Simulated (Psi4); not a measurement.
# GaCl3 (gallium trichloride (monomer)) at BP86/cc-pVQZ-DK (sfX2C, density fitting with def2-universal-jkfit, sweep point 3)

Aim: the vertical electron affinity of GaCl3 (gallium trichloride (monomer)) at BP86/cc-pVQZ-DK (sfX2C, density fitting with def2-universal-jkfit, sweep point 3), from 2 runs. 

The calculation is run with Psi4 1.11.

## 1. The molecule

The species is GaCl3 (4 atoms), meant as a singlet with charge 0. As SMILES, `[Cl][Ga]([Cl])[Cl]`. Geometry: relaxed at PBE0-D4/def2-TZVP.

Bond lengths: Cl1–Ga2 2.112 Å, Ga2–Cl3 2.112 Å, Ga2–Cl4 2.112 Å. Angles: Cl1–Ga2–Cl3 120.0°, Cl1–Ga2–Cl4 120.0°, Cl3–Ga2–Cl4 120.0°.

## 2. The energy at BP86/cc-pVQZ-DK (sfX2C, density fitting with def2-universal-jkfit, sweep point 3)

Input file input.dat:

```
memory 1.6 GB

molecule system {
  Cl     1.63782563     0.70184428     3.56685806
  Ga     0.02607822    -0.02853486    -0.00963760
  Cl    -0.17064227    -3.77000362    -1.38252363
  Cl    -1.38838178     2.98255474    -2.21305826
  units bohr
  symmetry c1
}

set {
  puream true
  scf_type df
  dft_radial_points 99
  dft_spherical_points 590
  df_basis_scf def2-universal-jkfit
  relativistic x2c
}

e, wfn = energy("bp86/cc-pVQZ-DK", return_wfn=True)
print_variables()
```

The run is started by

```bash
$ psi4 -i input.dat -o output.dat -n 1
```

output.dat:

```text
[...]
  Running in c1 symmetry.
[...]
  Nuclear repulsion =  521.658164644787121
[...]
  Multiplicity = 1
[...]
  Nalpha       = 41
  Nbeta        = 41
[...]
    Number of basis functions: 245
[...]
    WARNING: The X2C and Dirac Hamiltonians have substatially different eigenvalues!
             This is probably caused by the recontraction of the basis set.
[...]
   @DF-RKS iter   1: -3327.04052317074320   -8.09140e-01   1.25864e-02 DIIS/ADIIS
[...]
   @DF-RKS iter   9: -3329.43220114069209   -7.69694e-07   3.34939e-07 DIIS
[...]
    Orbital Energies [Eh]
    ---------------------
    Doubly Occupied:
       1A   -375.834395     2A   -101.124278     3A   -101.124273
       4A   -101.124267     5A    -46.507458     6A    -40.513810
       7A    -40.509684     8A    -40.509684     9A     -9.270617
      10A     -9.270614    11A     -9.270607    12A     -7.032861
      13A     -7.032855    14A     -7.032851    15A     -7.026876
      16A     -7.026874    17A     -7.026866    18A     -7.025754
      19A     -7.025751    20A     -7.025744    21A     -5.525424
      22A     -3.722194    23A     -3.713464    24A     -3.713464
      25A     -0.815775    26A     -0.810943    27A     -0.810941
      28A     -0.792253    29A     -0.792252    30A     -0.764759
      31A     -0.745695    32A     -0.745688    33A     -0.459615
      34A     -0.371040    35A     -0.371033    36A     -0.335529
[...]
  @DF-RKS Final Energy: -3329.43220114069209
   => Energetics <=
    Nuclear Repulsion Energy =            521.6581646447871208
    One-Electron Energy =               -5659.3171493333684339
    Two-Electron Energy =                1969.9806449251657341
    DFT Exchange-Correlation Energy =    -161.7538613772760243
    Empirical Dispersion Energy =           0.0000000000000000
    VV10 Nonlocal Energy =                  0.0000000000000000
    Total Energy =                      -3329.4322011406920865
[...]
 Multipole Moments:
 ------------------------------------------------------------------------------------
     Multipole            Electronic (a.u.)      Nuclear  (a.u.)        Total (a.u.)
 ------------------------------------------------------------------------------------
 L = 1.  Multiply by 2.5417464519 to convert [e a0] to [Debye]
 Dipole X            :         -0.0004212            0.0002860           -0.0001352
 Dipole Y            :         -0.0000425           -0.0000000           -0.0000425
 Dipole Z            :         -0.0001817            0.0000953           -0.0000863
 Magnitude           :                                                    0.0001659
[...]
```

Run time: 23 s. Hardware: 1 thread of Intel Xeon 6975P-C (Granite Rapids), shared host; peak memory 1.5 GiB.

## 3. The doublet anion

Input file calc.dat:

```
memory 1600 MB

molecule {
  -1 2
  Cl     1.63782563     0.70184428     3.56685806
  Ga     0.02607822    -0.02853486    -0.00963760
  Cl    -0.17064227    -3.77000362    -1.38252363
  Cl    -1.38838178     2.98255474    -2.21305826
  units au
  symmetry c1
}

set {
  basis                cc-pVQZ-DK
  reference            uks
  puream               true
  scf_type             df
  dft_radial_points    99
  dft_spherical_points 590
  maxiter              100
  df_basis_scf         def2-universal-jkfit
  relativistic         x2c
}

e_tot, wfn = energy("bp86", return_wfn=True)
print_variables()
```

The run is started by

```bash
$ psi4 calc.dat calc.out -n 1
```

calc.out:

```text
[...]
  Running in c1 symmetry.
[...]
  Nuclear repulsion =  521.658164644787121
[...]
  Multiplicity = 2
[...]
  Nalpha       = 42
  Nbeta        = 41
[...]
    Number of basis functions: 245
[...]
    WARNING: The X2C and Dirac Hamiltonians have substatially different eigenvalues!
             This is probably caused by the recontraction of the basis set.
[...]
   @DF-UKS iter   1: -3326.85121917962624   -6.19836e-01   1.28834e-02 ADIIS/DIIS
[...]
   @DF-UKS iter  11: -3329.45676025048942   -2.29579e-08   5.23560e-07 DIIS
[...]
   @S^2 Observed:                7.517231526E-01
[...]
    Orbital Energies [Eh]
    ---------------------
    Alpha Occupied:
       1A   -375.595209     2A   -100.915659     3A   -100.915659
       4A   -100.915653     5A    -46.270381     6A    -40.275039
       7A    -40.273260     8A    -40.273260     9A     -9.064242
      10A     -9.064241    11A     -9.064236    12A     -6.825073
      13A     -6.825072    14A     -6.825068    15A     -6.821094
      16A     -6.821092    17A     -6.821087    18A     -6.820099
      19A     -6.820098    20A     -6.820093    21A     -5.287941
      22A     -3.481766    23A     -3.477744    24A     -3.477744
      25A     -0.600622    26A     -0.593754    27A     -0.593751
      28A     -0.556006    29A     -0.556005    30A     -0.544304
      31A     -0.533204    32A     -0.533199    33A     -0.258742
      34A     -0.174608    35A     -0.174602    36A     -0.144118
[...]
  @DF-UKS Final Energy: -3329.45676025048942
   => Energetics <=
    Nuclear Repulsion Energy =            521.6581646447871208
    One-Electron Energy =               -5676.8417995008639991
    Two-Electron Energy =                1987.7565366942501441
    DFT Exchange-Correlation Energy =    -162.0296620886620360
    Empirical Dispersion Energy =           0.0000000000000000
    VV10 Nonlocal Energy =                  0.0000000000000000
    Total Energy =                      -3329.4567602504894239
[...]
 Multipole Moments:
 ------------------------------------------------------------------------------------
     Multipole            Electronic (a.u.)      Nuclear  (a.u.)        Total (a.u.)
 ------------------------------------------------------------------------------------
 L = 1.  Multiply by 2.5417464519 to convert [e a0] to [Debye]
 Dipole X            :         -0.0001003            0.0002860            0.0001857
 Dipole Y            :         -0.0000248           -0.0000000           -0.0000248
 Dipole Z            :         -0.0002348            0.0000953           -0.0001395
 Magnitude           :                                                    0.0002336
[...]
```

It took 32 s on 1 thread of Intel Xeon 6975P-C (Granite Rapids), shared host; peak memory 1.5 GiB.

## 4. Outcome

At BP86/cc-pVQZ-DK (sfX2C, density fitting with def2-universal-jkfit, sweep point 3):

| quantity | value |
| --- | --- |
| singlet GaCl3: total energy | -3329.43220 Eh |
| singlet GaCl3: dipole moment | 0.00 D |
| singlet GaCl3: HOMO energy | -8.15 eV |
| singlet GaCl3: LUMO energy | -3.24 eV |
| singlet GaCl3: HOMO–LUMO gap | 4.90 eV |
| doublet anion: total energy | -3329.45676 Eh |
| doublet anion: HOMO energy (highest over α and β) | 1.81 eV |
| doublet anion: LUMO energy (lowest over α and β) | 2.33 eV |
| doublet anion: ⟨S²⟩ | 0.752 |
| vertical electron affinity (to the doublet anion) | 0.668 eV |

In words: At fixed nuclei the extra electron is bound by 0.67 eV (15.4 kcal/mol). The basis has no diffuse functions, so the error can be as large as this value. The HOMO (doublet anion) lies at positive energy, 1.81 eV, as semi-local functionals often give for anions; only total energies tell whether the electron is bound.
